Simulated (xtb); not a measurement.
# C3H6Br− (SMILES C[C-](C)Br): GFN0-xTB

What is the energy change on altering one bond length of C3H6Br− at GFN0-xTB? 

Program for the calculation: xtb 6.7.1.

4 further runs of the same task are left out: 4 set aside as unsound or not needed.

### 1 The molecule

The species is C3H6Br− (10 atoms), meant as a singlet with charge -1. As SMILES, `C[C-](C)Br`. The coordinates come from a GFN2-xTB relaxation.

Bond lengths: C1–C2 1.526 Å, C2–C3 1.526 Å, C2–Br4 2.103 Å, C1–H5 1.098 Å, C1–H6 1.106 Å, C1–H7 1.094 Å, C3–H8 1.107 Å, C3–H9 1.094 Å, C3–H10 1.098 Å. Some angles: C1–C2–C3 108.0°, C1–C2–Br4 103.9°, C3–C2–Br4 103.9°, C2–C1–H5 107.5°, C2–C1–H6 115.8°, C2–C1–H7 110.8°, C2–C3–H8 115.8°, C2–C3–H9 110.8°, C2–C3–H10 107.5°, H5–C1–H6 107.0°.

### 2 Energy and gradient at GFN0-xTB

Contents of .CHRG:

```
-1
```

Contents of .UHF:

```
0
```

Contents of input.xyz:

```xyz
10
C3H6Br
C     -0.50815000     0.95366000    -0.63441000
C      0.17446000    -0.41120000    -0.65131000
C      0.79278000    -0.64588000     0.72402000
Br    -1.42473000    -1.77473000    -0.72418000
H      0.27982000     1.71789000    -0.65528000
H     -1.14106000     1.16535000     0.24789000
H     -1.12405000     1.09071000    -1.52766000
H      0.14336000    -0.41649000     1.59015000
H      1.13183000    -1.68069000     0.82603000
H      1.67575000     0.00138000     0.80472000
```

On the command line:

```sh
$ xtb input.xyz --gfn 0 --grad -P 1 > xtb.out
```

Output, shortened:

```text
* xtb version 6.7.1
[...]
          :  # basis functions                  34          :
[...]
          :  # electrons                        26          :
[...]
 Zeroth order Hamiltonian       ...        0 min,  0.000 sec ( 10.806%)
[...]
         ::                     SUMMARY                     ::
         :::::::::::::::::::::::::::::::::::::::::::::::::::::
         :: total energy             -14.717575649213 Eh    ::
         :: gradient norm              0.021117321596 Eh/a0 ::
         :: HOMO-LUMO gap              2.989272922096 eV    ::
         ::.................................................::
         :: H0 energy                -13.692320625805 Eh    ::
         :: repulsion energy           0.133235461337 Eh    ::
         :: electrostat energy        -1.155756719878 Eh    ::
         :: -> Gsolv                   0.000000000000 Eh    ::
         ::    -> Gsasa                0.000000000000 Eh    ::
         ::    -> Gshift               0.000000000000 Eh    ::
         :: dispersion energy         -0.002733764868 Eh    ::
         :: short-range corr.          0.000000000000 Eh    ::
         :: add. restraining           0.000000000000 Eh    ::
         :: total charge              -1.000000000000 e     ::
         :::::::::::::::::::::::::::::::::::::::::::::::::::::
[...]
        13        2.0000           -0.3837509             -10.4424 (HOMO)
        14                         -0.2738971              -7.4531 (LUMO)
[...]
     #   Z          covCN         q      C6AA      α(0)
     1   6 C        3.811    -0.219    27.792     7.596
     2   6 C        2.835    -0.069    31.329     9.143
     3   6 C        3.811    -0.219    27.787     7.595
     4  35 Br       1.006    -0.435   192.835    22.405
     5   1 H        0.924    -0.026     3.544     2.944
     6   1 H        0.922     0.005     2.979     2.699
     7   1 H        0.924    -0.008     3.198     2.796
     8   1 H        0.922     0.005     2.979     2.699
     9   1 H        0.924    -0.008     3.200     2.797
    10   1 H        0.924    -0.026     3.544     2.944
[...]
     #   Z sym  total        # sym  WBO       # sym  WBO       # sym  WBO
 ---------------------------------------------------------------------------
     1   6 C    3.979 --     2 C    1.029     7 H    0.977     6 H    0.970
                             5 H    0.968
     2   6 C    3.098 --     3 C    1.029     1 C    1.029     4 Br   1.005
     3   6 C    3.979 --     2 C    1.029     9 H    0.977     8 H    0.970
                            10 H    0.968
     4  35 Br   1.109 --     2 C    1.005
     5   1 H    0.991 --     1 C    0.968
     6   1 H    0.978 --     1 C    0.970
     7   1 H    0.992 --     1 C    0.977
     8   1 H    0.978 --     3 C    0.970
     9   1 H    0.992 --     3 C    0.977
    10   1 H    0.991 --     3 C    0.968
 ---------------------------------------------------------------------------
[...]
          | TOTAL ENERGY              -14.717575649213 Eh   |
          | GRADIENT NORM               0.021117321596 Eh/α |
          | HOMO-LUMO GAP               2.989272922096 eV   |
           -------------------------------------------------
[...]
```

Standard error:

```text
normal termination of xtb
```

Wall time 0.03 s (1 thread of Intel Xeon Platinum 8488C (Sapphire Rapids), shared host).

### 3 The distorted shape

Contents of mol.coord:

```
$coord
     -0.029181150816      1.594972312885      0.151505012590  c
      1.260764799114     -0.984239285572      0.119568641083  c
      2.429220256493     -1.427720212499      2.718565672065  c
     -1.761266322126     -3.560937548283     -0.018135701618  br
      1.459866343605      3.039157709108      0.112066428369  h
     -1.225207712353      1.995008436207      1.818810372347  h
     -2.124146650386      2.061143181391     -2.886859011546  h
      1.201994316638     -0.994235936771      4.355314160387  h
      3.069931899047     -3.383227703523      2.911336634038  h
      4.097791732754     -0.204576081074      2.871066570322  h
$end
```

On the command line:

```sh
$ xtb --chrg -1 --gfn 0 --json --grad --parallel 1 -- mol.coord > mol.out 2> xtb.err
```

Output, shortened:

```text
* xtb version 6.7.1
[...]
          :  # basis functions                  34          :
[...]
          :  # electrons                        26          :
[...]
 Zeroth order Hamiltonian       ...        0 min,  0.000 sec ( 10.885%)
[...]
         ::                     SUMMARY                     ::
         :::::::::::::::::::::::::::::::::::::::::::::::::::::
         :: total energy             -14.621124303789 Eh    ::
         :: gradient norm              0.065305571869 Eh/a0 ::
         :: HOMO-LUMO gap              1.313816274931 eV    ::
         ::.................................................::
         :: H0 energy                -13.568042990488 Eh    ::
         :: repulsion energy           0.114796607898 Eh    ::
         :: electrostat energy        -1.164828369341 Eh    ::
         :: -> Gsolv                   0.000000000000 Eh    ::
         ::    -> Gsasa                0.000000000000 Eh    ::
         ::    -> Gshift               0.000000000000 Eh    ::
         :: dispersion energy         -0.003049551858 Eh    ::
         :: short-range corr.          0.000000000000 Eh    ::
         :: add. restraining           0.000000000000 Eh    ::
         :: total charge              -1.000000000000 e     ::
         :::::::::::::::::::::::::::::::::::::::::::::::::::::
[...]
        13        2.0000           -0.3847482             -10.4695 (HOMO)
        14                         -0.3364663              -9.1557 (LUMO)
[...]
     #   Z          covCN         q      C6AA      α(0)
     1   6 c        2.887    -0.311    38.683    10.165
     2   6 c        2.835    -0.003    29.644     8.894
     3   6 c        3.811    -0.243    28.374     7.675
     4  35 br       1.006    -0.415   192.247    22.371
     5   1 h        0.924     0.024     2.681     2.560
     6   1 h        0.922     0.053     2.279     2.361
     7   1 h        0.000    -0.109    14.676     7.005
     8   1 h        0.922     0.016     2.793     2.614
     9   1 h        0.924     0.003     3.014     2.715
    10   1 h        0.924    -0.014     3.321     2.850
[...]
          | TOTAL ENERGY              -14.621124303789 Eh   |
          | GRADIENT NORM               0.065305571869 Eh/α |
          | HOMO-LUMO GAP               1.313816274931 eV   |
           -------------------------------------------------
[...]
```

Standard error:

```text
normal termination of xtb
```

It took 0.03 s on 1 thread of Intel Xeon Platinum 8488C (Sapphire Rapids), shared host.

### 4 Outcome

Level: GFN0-xTB.

| quantity | value |
| --- | --- |
| first shape: total energy | -14.71758 Eh |
| first shape: HOMO energy | -10.44 eV |
| first shape: LUMO energy | -7.45 eV |
| first shape: HOMO–LUMO gap | 2.99 eV |
| first shape: dispersion energy | -7.18 kJ/mol |
| first shape: largest force on an atom | 0.788 eV/Å |
| first shape: mean polarisability (D4 model) | 63.6 bohr³ |
| distorted shape: total energy | -14.62112 Eh |
| distorted shape: HOMO energy | -10.47 eV |
| distorted shape: LUMO energy | -9.16 eV |
| distorted shape: HOMO–LUMO gap | 1.31 eV |
| distorted shape: dispersion energy | -8.01 kJ/mol |
| distorted shape: largest force on an atom | 2.480 eV/Å |
| distorted shape: mean polarisability (D4 model) | 69.2 bohr³ |
| energy change with the C1–H7 bond stretched from 1.094 to 1.969 Å | 2.625 eV |

What this shows: With the C1–H7 bond stretched from 1.094 to 1.969 Å the energy rises by 2.62 eV (61 kcal/mol). The first shape isn't relaxed at this level, so the change isn't measured from a minimum. The largest force (first shape) is 0.79 eV/Å: the shape isn't a stationary point for this species at this level.
